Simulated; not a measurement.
# ScCl3: the cost of one run

Program: an electronic-structure code. Level of theory: DFT PBE, scalar-relativistic, plane waves, PAW. These are calculated values, not measurements.

2 further runs of the same task are left out: 2 set aside as unsound or not needed. Runs told in other sessions of the task aren't counted.

## Step 1: Starting point

The structure is trigonal, space group P-3m1 (No. 164). The conventional cell has a = 4.722 Å, b = 4.722 Å, c = 11.520 Å, α = 90.00°, β = 90.00°, γ = 120.00°. Around Sc (site symmetry 3m) lie 8 Cl at 2.26 to 2.90 Å. Cl (site symmetry 3m) has 4 Sc at 2.77 to 2.90 Å in its first shell of neighbours. Around Cl (site symmetry 3m) lie 3 Sc at 2.74 Å. Around Cl (site symmetry 3m) lie 1 Sc at 2.26 Å.

Coordinates:

```
CELL_PARAMETERS angstrom
4.72163 0.00000 0.00000
-2.36081 4.08905 0.00000
0.00000 0.00000 11.51997
ATOMIC_POSITIONS crystal
Sc 0.33333 0.66667 0.66311
Sc 0.66667 0.33333 0.33689
Cl 0.66667 0.33333 0.57719
Cl 0.00000 0.00000 0.31216
Cl 0.33333 0.66667 0.85891
Cl 0.33333 0.66667 0.42281
Cl 0.66667 0.33333 0.14109
Cl 0.00000 0.00000 0.68784
```

The cell was relaxed beforehand at this level, from a generated guess; it needn't be the stable form of this composition. At a tolerance of 0.02 Å it has space group P-3m1 (No. 164); it has 27.80 Å³/atom, an uncorrected energy of -1.85 eV/atom over the elements.

## Step 2: Bands, states and charges

The input, input.yaml:

```yaml
crystal:
  lattice:
    - [4.7216262533, 0.0, 0.0]
    - [-2.3608131267, 4.0890482826, 0.0]
    - [0.0, 0.0, 11.5199737681]
  atoms:
    - { symbol: Sc, position: [0.3333333333, 0.6666666667, 0.6631120471] }
    - { symbol: Sc, position: [0.6666666667, 0.3333333333, 0.3368879529] }
    - { symbol: Cl, position: [0.6666666667, 0.3333333333, 0.577190306] }
    - { symbol: Cl, position: [0.0, 0.0, 0.3121629328] }
    - { symbol: Cl, position: [0.3333333333, 0.6666666667, 0.8589145568] }
    - { symbol: Cl, position: [0.3333333333, 0.6666666667, 0.422809694] }
    - { symbol: Cl, position: [0.6666666667, 0.3333333333, 0.1410854432] }
    - { symbol: Cl, position: [0.0, 0.0, 0.6878370672] }
basis:
  ecutwfc: 420
kpoints:
  mp_grid: { grid: [6, 6, 2] }
  band_path:
    path:
      - [[0.0, 0.0, 0.0], [0.5, 0.0, 0.0], [0.33333333, 0.33333333, 0.0], [0.0, 0.0, 0.0], [0.0, 0.0, 0.5], [0.5, 0.0, 0.5], [0.33333333, 0.33333333, 0.5], [0.0, 0.0, 0.5]]
      - [[0.5, 0.0, 0.5], [0.5, 0.0, 0.0]]
      - [[0.33333333, 0.33333333, 0.5], [0.33333333, 0.33333333, 0.0]]
    npoints: 14
hamiltonian:
  xc: pbe
scf:
  occupations: { method: gaussian, width: 0.02 }
  n_extra_bands: 20
output:
  forces: true
  stress: true
  eigenvalues: true
  populations: true
  dos: { projected: true, de: 0.02, nscf_kmesh: { grid: [9, 9, 3] } }
  bader: true
  write_density: true
  write_potential: true
  elf: true
  volumetric_format: npy
```

The run is started by

```console
$ dft run input.yaml --threads 1 --pin off --max-ram 2560MiB --backend cpu --events-out ev --progress --plain --runs-dir out
```

Q: Estimate wall time and peak memory on 1 thread of Intel Xeon at 2.50GHz (Skylake/Cascade Lake), shared host.

About 3.5 min, with a peak of 0.94 GiB.
